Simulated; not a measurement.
# Zr2AlC: the cost of one run

Program: an electronic-structure code. Level of theory: DFT PBE, scalar-relativistic, plane waves, PAW. These are calculated values, not measurements.

## (1) The starting structure

It takes space group I-4m2 (No. 119, tetragonal). Conventional cell: a = 5.131 Å, b = 5.131 Å, c = 4.522 Å, α = 90.00°, β = 90.00°, γ = 90.00°. Zr (site symmetry -4m2) has 2 Al at 2.26 Å as nearest neighbours. Around Zr (site symmetry -4m2) lie 2 C at 2.26 Å. Al (site symmetry -4m2) is surrounded by 2 Zr at 2.26 Å. C (site symmetry -4m2) has 2 Zr at 2.26 Å as nearest neighbours.

Structure file:

```xyz
4
Lattice="-2.5655 2.5655 2.2612 2.5655 -2.5655 2.2612 2.5655 2.5655 -2.2612" Properties=species:S:1:pos:R:3 pbc="T T T"
Zr    0.0000    0.0000    0.0000
Zr    0.0000    2.5655    1.1306
Al    0.0000    0.0000    2.2612
C     2.5655    0.0000    1.1306
```

A structure generator made this guess: random cell by space group and Wyckoff sites (I-4m2, No. 119). Its size is a rough estimate.

## (2) The guess as it stands, on a coarse mesh

input.yaml reads:

```yaml
crystal:
  lattice:
    - [-2.56552743, 2.56552743, 2.26115797]
    - [2.56552743, -2.56552743, 2.26115797]
    - [2.56552743, 2.56552743, -2.26115797]
  atoms:
    - { symbol: Zr, position: [0.0, 0.0, 0.0] }
    - { symbol: Zr, position: [0.75, 0.25, 0.5] }
    - { symbol: Al, position: [0.5, 0.5, 0.0] }
    - { symbol: C, position: [0.25, 0.75, 0.5] }
basis:
  ecutwfc: 420
kpoints:
  mp_grid: { grid: [6, 6, 6] }
hamiltonian:
  xc: pbe
scf:
  occupations: { method: gaussian, width: 0.1 }
  lower_state_search: "off"
output:
  forces: true
  stress: true
  eigenvalues: true
```

Launch:

```sh
> dft run input.yaml --threads 1 --pin off --max-ram 2560MiB --backend cpu --events-out ev --progress --plain --runs-dir out
```

**Question.** How long does this run take on 1 thread of AMD EPYC 9R45 (Zen 5), shared host, and how much memory does it need?

About 1.4 s, with a peak of 0.39 GiB.
